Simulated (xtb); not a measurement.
# GFN2-xTB run of C4H10Cl2Mg2 ((EtMg-mu-Cl)2)

We compute a structure relaxation of C4H10Cl2Mg2 ((EtMg-mu-Cl)2). 

The results are computed with xtb 6.7.1.

4 further runs of the same task are left out: 4 set aside as unsound or not needed.

### Step 1. The structure to begin with

C4H10Cl2Mg2 has 18 atoms, charge 0, and is taken as a singlet. All atoms were displaced at random from a relaxed shape. The run starts from this shape.

Some bond lengths: Mg1–C2 1.995 Å, C2–C3 1.487 Å, Mg1–Cl4 2.325 Å, Cl4–Mg5 2.384 Å, Mg5–C6 2.065 Å, C6–C7 1.517 Å, Mg1–Cl8 2.369 Å, Mg5–Cl8 2.378 Å, C2–H9 1.189 Å, C2–H10 1.031 Å, C3–H11 1.083 Å, C3–H12 1.166 Å, C3–H13 1.160 Å, C6–H14 1.075 Å, C6–H15 1.088 Å, C7–H16 1.060 Å. Some angles: Mg1–C2–C3 103.8°, C2–Mg1–Cl4 122.8°, C2–Mg1–Cl8 115.6°, Cl4–Mg1–Cl8 94.6°, Mg1–Cl4–Mg5 85.6°, Cl4–Mg5–C6 123.7°, Cl4–Mg5–Cl8 92.8°, C6–Mg5–Cl8 121.5°, Mg5–C6–C7 105.1°, Mg1–Cl8–Mg5 84.7°.

### Step 2. A structure relaxation at GFN2-xTB

detailed.inp

```
$chrg 0
$spin 0
$end
```

geom.xyz

```xyz
18
(EtMg-mu-Cl)2
Mg    -1.145360    -2.068100    -0.821490
C     -2.073590    -0.730610    -1.974450
C     -1.772750     0.570760    -1.320030
Cl    -1.171560    -1.961720     1.501180
Mg     1.164080    -1.519100     1.322780
C      2.060900     0.203050     2.026120
C      1.711750     1.272940     1.009650
Cl     1.217950    -2.096680    -0.983500
H     -3.237500    -0.893300    -1.791880
H     -1.869250    -0.715980    -2.984500
H     -1.950050     0.652450    -0.254390
H     -0.629610     0.750000    -1.461690
H     -2.211400     1.450880    -1.935200
H      1.706240     0.474860     3.004220
H      3.126390     0.010410     2.135360
H      2.185380     2.173240     1.305830
H      0.696260     1.395640     0.899020
H      2.201260     1.029280    -0.003570
```

On the command line:

```sh
$ xtb geom.xyz -I detailed.inp --opt normal --gfn 2 > run.log
```

The log of the run:

```text
* xtb version 6.7.1
[...]
          :  # basis functions                  66          :
[...]
          :  # electrons                        44          :
[...]
          :  Hamiltonian                  GFN2-xTB          :
[...]
          :  net charge                          0          :
          :  unpaired electrons                  0          :
[...]
   *** convergence criteria satisfied after 19 iterations ***
[...]
   *** GEOMETRY OPTIMIZATION CONVERGED AFTER 8 ITERATIONS ***
[...]
   *** convergence criteria satisfied after 3 iterations ***
[...]
         ::                     SUMMARY                     ::
         :::::::::::::::::::::::::::::::::::::::::::::::::::::
         :: total energy             -23.978893900660 Eh    ::
         :: gradient norm              0.000436655780 Eh/a0 ::
         :: HOMO-LUMO gap              2.815634699060 eV    ::
         ::.................................................::
         :: SCC energy               -24.185489629836 Eh    ::
         :: -> isotropic ES            0.106800708117 Eh    ::
         :: -> anisotropic ES          0.004543174271 Eh    ::
         :: -> anisotropic XC          0.006256080374 Eh    ::
         :: -> dispersion             -0.013972001984 Eh    ::
         :: repulsion energy           0.206595729176 Eh    ::
         :: add. restraining           0.000000000000 Eh    ::
         :: total charge              -0.000000000000 e     ::
         :::::::::::::::::::::::::::::::::::::::::::::::::::::
[...]
        22        2.0000           -0.3572518              -9.7213 (HOMO)
        23                         -0.2537792              -6.9057 (LUMO)
[...]
     #   Z          covCN         q      C6AA      α(0)
     1  12 Mg       3.080     0.421   106.368    24.046
     2   6 C        3.624    -0.171    24.350     7.112
     3   6 C        3.881    -0.105    22.442     6.735
     4  17 Cl       1.455    -0.350   110.506    16.083
     5  12 Mg       3.063     0.426   106.259    24.033
     6   6 C        3.624    -0.174    24.400     7.119
     7   6 C        3.863    -0.105    22.466     6.740
     8  17 Cl       1.455    -0.350   110.491    16.082
     9   1 H        0.925     0.034     2.531     2.488
    10   1 H        0.925     0.037     2.493     2.469
    11   1 H        0.924     0.049     2.338     2.391
    12   1 H        0.924     0.048     2.341     2.393
    13   1 H        0.924     0.040     2.446     2.446
    14   1 H        0.925     0.035     2.512     2.478
[...]
     #   Z sym  total        # sym  WBO       # sym  WBO       # sym  WBO
 ---------------------------------------------------------------------------
     1  12 Mg   2.040 --     2 C    0.864     8 Cl   0.495     4 Cl   0.494
     2   6 C    3.945 --     3 C    1.029     9 H    0.956    10 H    0.954
                             1 Mg   0.864
     3   6 C    3.997 --     2 C    1.029    13 H    0.976    11 H    0.962
                            12 H    0.960
     4  17 Cl   1.161 --     1 Mg   0.494     5 Mg   0.491
     5  12 Mg   2.041 --     6 C    0.861     8 Cl   0.492     4 Cl   0.491
     6   6 C    3.943 --     7 C    1.029    15 H    0.960    14 H    0.954
                             5 Mg   0.861
     7   6 C    3.997 --     6 C    1.029    16 H    0.976    18 H    0.964
                            17 H    0.961
     8  17 Cl   1.163 --     1 Mg   0.495     5 Mg   0.492
     9   1 H    0.999 --     2 C    0.956
[...]
molecular dipole:
                 x           y           z       tot (Debye)
 q only:       -0.033       0.085      -0.067
   full:       -0.011      -0.347       0.002       0.884
molecular quadrupole (traceless):
[...]
          | TOTAL ENERGY              -23.978893900660 Eh   |
          | GRADIENT NORM               0.000436655780 Eh/α |
          | HOMO-LUMO GAP               2.815634699060 eV   |
           -------------------------------------------------
[...]
```

Standard error:

```text
normal termination of xtb
```

Wall time 0.27 s (1 thread of Intel Xeon at 2.70GHz, shared host).

Step by step:

```
step  energy from the first frame kept (eV)
   0                                 0.0000
   1                                -0.5871
   2                                -0.6783
   3                                -0.6859
   4                                -0.6874
   5                                -0.6882
   6                                -0.6884
   7                                -0.6885
```

After the run. Some bond lengths: Mg1–C2 2.101 Å, C2–C3 1.523 Å, Mg1–Cl4 2.317 Å, Cl4–Mg5 2.319 Å, Mg5–C6 2.097 Å, C6–C7 1.524 Å, Mg1–Cl8 2.318 Å, Mg5–Cl8 2.316 Å, C2–H9 1.091 Å, C2–H10 1.091 Å, C3–H11 1.093 Å, C3–H12 1.094 Å, C3–H13 1.093 Å, C6–H14 1.092 Å, C6–H15 1.091 Å, C7–H16 1.094 Å. Some angles: Mg1–C2–C3 105.8°, C2–Mg1–Cl4 117.5°, C2–Mg1–Cl8 117.8°, Cl4–Mg1–Cl8 93.2°, Mg1–Cl4–Mg5 86.1°, Cl4–Mg5–C6 122.6°, Cl4–Mg5–Cl8 93.2°, C6–Mg5–Cl8 121.0°, Mg5–C6–C7 107.2°, Mg1–Cl8–Mg5 86.1°.

### Step 3. Outcome

Level: GFN2-xTB.

| quantity | value |
| --- | --- |
| total energy at the end | -23.97889 Eh |
| dipole moment | 0.88 D |
| HOMO energy | -9.72 eV |
| LUMO energy | -6.91 eV |
| HOMO–LUMO gap | 2.82 eV |
| dispersion energy | -36.68 kJ/mol |
| mean polarisability (D4 model) | 132.4 bohr³ |

At the final geometry: Some bond lengths: Mg1–C2 2.101 Å, C2–C3 1.523 Å, Mg1–Cl4 2.317 Å, Cl4–Mg5 2.319 Å, Mg5–C6 2.097 Å, C6–C7 1.524 Å, Mg1–Cl8 2.318 Å, Mg5–Cl8 2.316 Å, C2–H9 1.091 Å, C2–H10 1.091 Å, C3–H11 1.093 Å, C3–H12 1.094 Å, C3–H13 1.093 Å, C6–H14 1.092 Å, C6–H15 1.091 Å, C7–H16 1.094 Å. Some angles: Mg1–C2–C3 105.8°, C2–Mg1–Cl4 117.5°, C2–Mg1–Cl8 117.8°, Cl4–Mg1–Cl8 93.2°, Mg1–Cl4–Mg5 86.1°, Cl4–Mg5–C6 122.6°, Cl4–Mg5–Cl8 93.2°, C6–Mg5–Cl8 121.0°, Mg5–C6–C7 107.2°, Mg1–Cl8–Mg5 86.1°. The optimisation took 8 steps and changed the energy by -0.689 eV.
